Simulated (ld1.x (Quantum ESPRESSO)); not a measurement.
# A TM potential for curium, from input to tests

Task: generate the file, and judge it by its errors in other configurations, its logarithmic derivatives, its ghosts and its cutoff.

Method: ld1.x (Quantum ESPRESSO) 7.5, LDA (PW92), scalar-relativistic.

### Step 1. The design

The settings as typed:

```
element                 : curium (Cm, Z = 96)
type                    : norm-conserving Troullier–Martins (Kleinman–Bylander form)
frozen core             : [Rn]
valence charge          : 10
reference configuration : 5f7 6d2 7s1 7p0
partial waves           : 7s (bound): rc 2.65 bohr; 6d (bound): rc 3.65 bohr; 5f (bound): rc 1.05 bohr; 7p (bound, empty): rc 3.95 bohr
local potential         : the p channel
core correction         : Bessel-smoothed model core inside 0.55 bohr
```

The outer shells as boxes (Hund's rule for the drawing; the calculation is spin-unpolarised):

```
[Rn] core
5f [↑ ][↑ ][↑ ][↑ ][↑ ][↑ ][↑ ]
6d [↑ ][↑ ][  ][  ][  ]
7s [↑ ]
7p [  ][  ][  ]
```

The nodes and maxima of the atom's own shells, from an earlier all-electron run, set the scale for the radii.

All-electron outer shells of the reference configuration (LDA (PW92), scalar-relativistic, ld1.x):

| shell | level (eV) | outermost node (bohr) | outermost maximum (bohr) |
| --- | --- | --- | --- |
| 6s | -55.50 | 0.71 | 1.23 |
| 6p | -25.39 | 0.82 | 1.49 |
| 5f | -6.18 | 0.40 | 0.91 |
| 7s | -4.47 | 1.60 | 3.23 |
| 6d | -1.81 | 0.98 | 2.31 |
| 7p | -1.13 | 2.07 | 4.94 |

### Step 2. The generation run

Cm.in reads:

```
 &input
   title='Cm', zed=96., rel=1, dft='PW', iswitch=3,
   config='[Rn] 5f7 6d2 7s1 7p0',
   nld=4, rlderiv=4.30, eminld=-2.0, emaxld=5.0, deld=0.02
 /
 &inputp
   pseudotype=2, tm=.true., lloc=1,
   nlcc=.true., new_core_ps=.true., rcore=0.55,
   file_pseudopw='Cm.UPF', file_wfcaegen='ae.wfc', file_wfcncgen='nc.wfc', file_beta='beta', file_chi='chi'
 /
4
7S  1  0   1.00   0.00  2.65  2.65  0.0
6D  3  2   2.00   0.00  3.65  3.65  0.0
5F  4  3   7.00   0.00  1.05  1.05  0.0
7P  2  1   0.00   0.00  3.95  3.95  0.0
 &test
   configts(1)='5f7 6d2 7s1 7p0'
 /
```

The run is started by

```bash
ld1.x < Cm.in > Cm.out
```

The output, Cm.out (without the banner and most projector matrices):

```text
     Program LD1 v.7.5
     --------------------------- All-electron run ----------------------------

     Cm
     scalar relativistic calculation

     atomic number is 96.00
     dft =PW   lsd =0 sic =0 latt =0  beta=0.20 tr2=1.0E-14
     Exchange-correlation= PW
                           (   1   4   0   0   0   0   0)
     mesh =1295 r(mesh) = 100.54967 a.u. xmin = -7.00 dx = 0.01250
     1 Ry =  13.60569312 eV, c = 137.03599908

     n l     nl                  e(Ry)          e(Ha)          e(eV)
     1 0     1S 1( 2.00)     -9473.2805     -4736.6403   -128890.5479
     2 0     2S 1( 2.00)     -1800.9139      -900.4570    -24502.6823
     2 1     2P 1( 6.00)     -1471.4025      -735.7013    -20019.4509
     3 0     3S 1( 2.00)      -461.0485      -230.5243     -6272.8851
     3 1     3P 1( 6.00)      -370.6054      -185.3027     -5042.3427
     4 0     4S 1( 2.00)      -120.5008       -60.2504     -1639.4974
     4 1     4P 1( 6.00)       -91.0340       -45.5170     -1238.5804
     3 2     3D 1(10.00)      -297.6247      -148.8124     -4049.3907
     5 0     5S 1( 2.00)       -27.4699       -13.7350      -373.7471
     5 1     5P 1( 6.00)       -18.1322        -9.0661      -246.7015
     4 2     4D 1(10.00)       -63.3047       -31.6523      -861.3040
     6 0     6S 1( 2.00)        -4.0795        -2.0397       -55.5043
     5 2     5D 1(10.00)        -8.8416        -4.4208      -120.2959
     4 3     4F 1(14.00)       -34.5405       -17.2703      -469.9477
     6 1     6P 1( 6.00)        -1.8659        -0.9329       -25.3864
     5 3     5F 1( 7.00)        -0.4545        -0.2272        -6.1837
     6 2     6D 1( 2.00)        -0.1329        -0.0664        -1.8076
     7 0     7S 1( 1.00)        -0.3283        -0.1642        -4.4672
     7 1     7P 1( 0.00)        -0.0834        -0.0417        -1.1347

     final scf error:  7.6E-15 reached in  38 iterations

     Etot =  -62420.548771 Ry,  -31210.274385 Ha, -849274.831143 eV

     Ekin =   74967.785164 Ry,   37483.892582 Ha, 1019988.679055 eV
     Encl = -159466.018174 Ry,  -79733.009087 Ha,-2169645.706821 eV
     Eh   =   23067.529322 Ry,   11533.764661 Ha,  313849.725061 eV
     Exc  =    -989.845083 Ry,    -494.922541 Ha,  -13467.528438 eV

     normalization and overlap integrals

     s(1S/1S) =  1.000000  <r> =   0.0128  <r2> =    0.0002  r(max) =   0.0075
     s(2S/2S) =  1.000000  <r> =   0.0537  <r2> =    0.0034  r(max) =   0.0450
     s(2P/2P) =  1.000000  <r> =   0.0507  <r2> =    0.0032  r(max) =   0.0392
     s(3S/3S) =  1.000000  <r> =   0.1386  <r2> =    0.0220  r(max) =   0.1285
     s(3P/3P) =  1.000000  <r> =   0.1439  <r2> =    0.0241  r(max) =   0.1318
     s(4S/4S) =  1.000000  <r> =   0.2988  <r2> =    0.1007  r(max) =   0.2860
     s(4P/4P) =  1.000000  <r> =   0.3240  <r2> =    0.1191  r(max) =   0.3082
     s(3D/3D) =  1.000000  <r> =   0.1312  <r2> =    0.0201  r(max) =   0.1079
     s(5S/5S) =  1.000000  <r> =   0.6123  <r2> =    0.4191  r(max) =   0.5831
     s(5P/5P) =  1.000000  <r> =   0.6921  <r2> =    0.5375  r(max) =   0.6526
     s(4D/4D) =  1.000000  <r> =   0.3353  <r2> =    0.1292  r(max) =   0.3082
     s(6S/6S) =  1.000000  <r> =   1.3429  <r2> =    2.0157  r(max) =   1.2345
     s(5D/5D) =  1.000000  <r> =   0.8043  <r2> =    0.7344  r(max) =   0.7303
     s(4F/4F) =  1.000000  <r> =   0.3276  <r2> =    0.1250  r(max) =   0.2653
     s(6P/6P) =  1.000000  <r> =   1.6875  <r2> =    3.2148  r(max) =   1.4891
     s(5F/5F) =  1.000000  <r> =   1.2369  <r2> =    1.9035  r(max) =   0.9145
     s(6D/6D) =  1.000000  <r> =   3.3287  <r2> =   13.7013  r(max) =   2.3063
     s(7S/7S) =  1.000000  <r> =   3.8628  <r2> =   16.9551  r(max) =   3.2322
     s(7P/7P) =  1.000000  <r> =   6.0616  <r2> =   42.4394  r(max) =   4.9439

     ------------------------ End of All-electron run ------------------------

     --------------------- Generating NC pseudopotential ---------------------

      Generating local pot.: lloc=1, matching radius rcloc =   3.9500

      Computing core charge for nlcc:

       r > 0.55 : true rho core
      Core charge pseudized with two Bessel functions
      Integrated core pseudo-charge :  44.50

      Wfc   7S  rcut= 2.680  Using Troullier-Martins method

      Wfc   6D  rcut= 3.617  Using Troullier-Martins method

      Wfc   5F  rcut= 1.063  Using Troullier-Martins method

     ------------------- End of pseudopotential generation -------------------

     [... the all-electron block is printed once more ...]


     Computing logarithmic derivative in   4.28200
     Computing logarithmic derivative in   4.28200
     Computing the partial wave expansion
     R is outside the sphere for l=    0 j= 0.00
       no projector for channel:   1
     R is outside the sphere for l=    2 j= 0.00
     R is outside the sphere for l=    3 j= 0.00

     ---------------------- Testing the pseudopotential ----------------------

     Cm
     scalar relativistic calculation

     atomic number is 96.00   valence charge is 10.00
     dft =PW   lsd =0 sic =0 latt =0  beta=0.20 tr2=1.0E-14
     mesh =1295 r(mesh) = 100.54967 xmin = -7.00 dx = 0.01250

     n l     nl             e AE (Ry)        e PS (Ry)    De AE-PS (Ry)
     4 3     5F   1( 7.00)       -0.45449       -0.45429       -0.00020
     3 2     6D   1( 2.00)       -0.13285       -0.13285       -0.00000
     1 0     7S   1( 1.00)       -0.32834       -0.32834       -0.00000
     2 1     7P   1( 0.00)       -0.08340       -0.08341        0.00001

     eps = 7.1E-15  iter = 12

     Etot =  -62420.548771 Ry,  -31210.274385 Ha, -849274.831143 eV
     Etotps =  -210.682977 Ry,    -105.341488 Ha,   -2866.487927 eV

     Ekin =     109.648520 Ry,      54.824260 Ha,    1491.844112 eV
     Encl =     -86.732908 Ry,     -43.366454 Ha,   -1180.061325 eV
     Ehrt =      52.584509 Ry,      26.292255 Ha,     715.448698 eV
     Ecxc =    -173.458118 Ry,     -86.729059 Ha,   -2360.017919 eV
     (Ecc =    -155.190363 Ry,     -77.595182 Ha,   -2111.472459 eV)
     Epseu=    -112.724981 Ry,     -56.362490 Ha,   -1533.701493 eV

     ---------------------- End of pseudopotential test ----------------------
```

Run time: 3.5 s. Hardware: 1 thread of Neoverse-V1, shared host. This counts the later configuration tests of the new file too.

Partial waves on a coarse radial grid (AE all-electron, PS pseudo):

```tsv
r (bohr)	7p AE	7p PS
0.198	-0.0479	0.0012
0.395	0.0301	0.0046
0.593	0.1038	0.0104
0.790	0.0071	0.0185
0.988	-0.1070	0.0291
1.185	-0.1695	0.0421
1.383	-0.1778	0.0577
1.580	-0.1476	0.0758
1.778	-0.0947	0.0967
1.975	-0.0316	0.1203
2.173	0.0345	0.1467
2.370	0.0985	0.1756
2.568	0.1582	0.2069
2.765	0.2119	0.2397
2.963	0.2596	0.2734
3.160	0.3007	0.3064
3.358	0.3360	0.3377
3.555	0.3653	0.3656
3.753	0.3895	0.3895
3.950	0.4087	0.4087
4.148	0.4235	0.4235
4.345	0.4342	0.4342
4.542	0.4415	0.4415
4.740	0.4455	0.4455
4.938	0.4467	0.4467
5.135	0.4455	0.4455
```

[end of part 1 of 2]
